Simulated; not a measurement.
# BaMn2Sb2: the cost of one run

Computed with an electronic-structure code (DFT PBE, scalar-relativistic, plane waves, PAW, unless a step's input says otherwise).

4 further runs of the same task are left out: 1 that didn't finish, 3 set aside as unsound or not needed.

### 1 The system as given

The structure is tetragonal, space group I4/mmm (No. 139). The conventional cell has a = 4.505 Å, b = 4.505 Å, c = 13.142 Å, α = 90.00°, β = 90.00°, γ = 90.00°. Around Ba (site symmetry 4/mmm) lie 8 Sb at 3.65 Å and 8 Mn at 3.98 Å. Mn (site symmetry -4m2) is surrounded by 4 Sb at 2.70 Å. Around Sb (site symmetry 4mm) lie 4 Mn at 2.70 Å.

Structure file:

```
CELL_PARAMETERS angstrom
-2.25241 2.25241 6.57120
2.25241 -2.25241 6.57120
2.25241 2.25241 -6.57120
ATOMIC_POSITIONS crystal
Ba 0.00000 0.00000 0.00000
Mn 0.75000 0.25000 0.50000
Mn 0.25000 0.75000 0.50000
Sb 0.36394 0.36394 0.00000
Sb 0.63606 0.63606 0.00000
```

This cell comes from an earlier session at PBE: 26.670 Å³/atom at -0.02 GPa, on a 12×12×12 mesh.

### 2 Antiferromagnetic, in the cell as typed

Contents of input.yaml:

```yaml
crystal:
  lattice:
    - [-2.2524088865, 2.2524088865, 6.5711968566]
    - [2.2524088865, -2.2524088865, 6.5711968566]
    - [2.2524088865, 2.2524088865, -6.5711968566]
  atoms:
    - { symbol: Ba, position: [0.0, 0.0, 0.0] }
    - { symbol: Mn, position: [0.75, 0.25, 0.5], spin: 3.5 }
    - { symbol: Mn, position: [0.25, 0.75, 0.5], spin: -3.5 }
    - { symbol: Sb, position: [0.363937633, 0.363937633, 0.0] }
    - { symbol: Sb, position: [0.636062367, 0.636062367, 0.0] }
basis:
  ecutwfc: 420
  ecutrho_ratio: 4
kpoints:
  mp_grid: { grid: [12, 12, 12] }
hamiltonian:
  xc: pbe
scf:
  occupations: { method: gaussian, width: 0.05 }
  lower_state_search: "off"
output:
  forces: true
  stress: true
  eigenvalues: true
  populations: true
magnetization:
  spin_polarized: true
```

The run is started by

```bash
> dft run input.yaml --threads 8 --pin off --max-ram 22528MiB --backend cpu --events-out ev --progress --plain --runs-dir out
```

What time and memory should one allow on 8 threads of Intel Xeon Platinum 8488C (Sapphire Rapids), shared host?

About 25 s, with a peak of 1.7 GiB.
